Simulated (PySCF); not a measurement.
**ZnNH2Cl (SMILES [NH2][Zn][Cl]): MP2/cc-pV(T+d)Z**

What is the vertical singlet–triplet gap of ZnNH2Cl at MP2/cc-pV(T+d)Z? 

Program for the calculation: PySCF 2.14.0.

**1. The structure to begin with**

The species is ZnNH2Cl (5 atoms), meant as a singlet with charge 0. As SMILES, `[NH2][Zn][Cl]`. The coordinates come from a PBE0-D4/def2-TZVP relaxation.

Bond lengths: N1–Zn2 1.813 Å, Zn2–Cl3 2.093 Å, N1–H4 1.011 Å, N1–H5 1.011 Å. Angles: N1–Zn2–Cl3 175.4°, Zn2–N1–H4 115.8°, Zn2–N1–H5 115.8°, H4–N1–H5 107.8°.

**2. A single-point energy at MP2/cc-pV(T+d)Z**

calc.py reads:

```python
# [NH2][Zn][Cl]
from pyscf import gto, scf, mp

molecule = gto.M(
    atom='''
N   -0.451600   0.758700  -0.381600
Zn   0.607000  -0.573400   0.244100
Cl   1.962100  -2.022300   0.911400
H   -1.081100   0.504400  -1.130800
H   -0.986600   1.258800   0.315400
''',
    verbose=3,
    max_memory=1860,
    basis='cc-pv(t+d)z',
)

calc0 = scf.RHF(molecule)
calc0.conv_tol = 1e-10
calc0.kernel()
if not calc0.converged:
    calc0 = calc0.newton().run(calc0.mo_coeff, calc0.mo_occ)

pt = mp.MP2(calc0, frozen=11).run()
e_final = pt.e_tot
print('E(%s) = %.9f' % ('MP2', e_final))
```

Run with:

```
OMP_NUM_THREADS=1 python calc.py
```

The log of the run:

```text
converged SCF energy = -2293.06768176003
E(RMP2) = -2294.37215200783  E_corr = -1.30447024779809
E(SCS-RMP2) = -2294.28208138649  E_corr = -1.21439962645585
E(MP2) = -2294.372152008
```

Run time: 19 s. Hardware: 1 thread of Arm Neoverse V1, shared host; peak memory 1.1 GiB.

**3. The triplet, same level**

input.py reads:

```python
from pyscf import gto, mp

mol = gto.M(
    atom='''
N       -0.451600       0.758700      -0.381600
Zn       0.607000      -0.573400       0.244100
Cl       1.962100      -2.022300       0.911400
H       -1.081100       0.504400      -1.130800
H       -0.986600       1.258800       0.315400
''',
    charge=0,
    max_memory=1860,
    spin=2,
    basis='cc-pv(t+d)z',
    verbose=3,
)

mf = mol.UHF()
mf.conv_tol = 1e-10
mf.kernel()
if not mf.converged:
    mf = mf.newton().run(mf.mo_coeff, mf.mo_occ)

pt = mp.MP2(mf, frozen=11).run()
e_final = pt.e_tot
print('E = %.10f Eh' % e_final)
```

Run with:

```
OMP_NUM_THREADS=1 python input.py
```

The log of the run:

```text
WARN: HOMO -0.0295469515095341 >= LUMO -0.293977939100465

converged SCF energy = -2292.92769799032  <S^2> = 2.0114589  2S+1 = 3.0076295
E(UMP2) = -2294.18704264265  E_corr = -1.25934465232878
E(SCS-UMP2) = -2294.09677894367  E_corr = -1.16908095334866
E = -2294.1870426426 Eh
```

Run time: 81 s. Hardware: 1 thread of Arm Neoverse V1, shared host; peak memory 1.6 GiB.

**4. Results**

Level: MP2/cc-pV(T+d)Z, 11 core orbitals frozen.

```
                                                           quantity           value
                                              singlet: total energy  -2294.37215 Eh
                      singlet: dipole moment (Hartree–Fock density)          2.45 D
                       singlet: HOMO energy (Hartree–Fock orbitals)       -10.68 eV
                       singlet: LUMO energy (Hartree–Fock orbitals)         1.33 eV
                     singlet: HOMO–LUMO gap (Hartree–Fock orbitals)        12.01 eV
              singlet: correlation energy (11 core orbitals frozen)     -1304.5 mEh
                                              triplet: total energy  -2294.18704 Eh
                      triplet: dipole moment (Hartree–Fock density)          6.19 D
triplet: HOMO energy (Hartree–Fock orbitals) (highest over α and β)        -4.69 eV
 triplet: LUMO energy (Hartree–Fock orbitals) (lowest over α and β)        -0.56 eV
              triplet: correlation energy (11 core orbitals frozen)     -1259.3 mEh
                         triplet: ⟨S²⟩ of the reference determinant           2.011
                   vertical energy of the triplet above the singlet        5.037 eV
```

In words: At this shape the triplet lies 5.04 eV (486 kJ/mol) above the singlet.
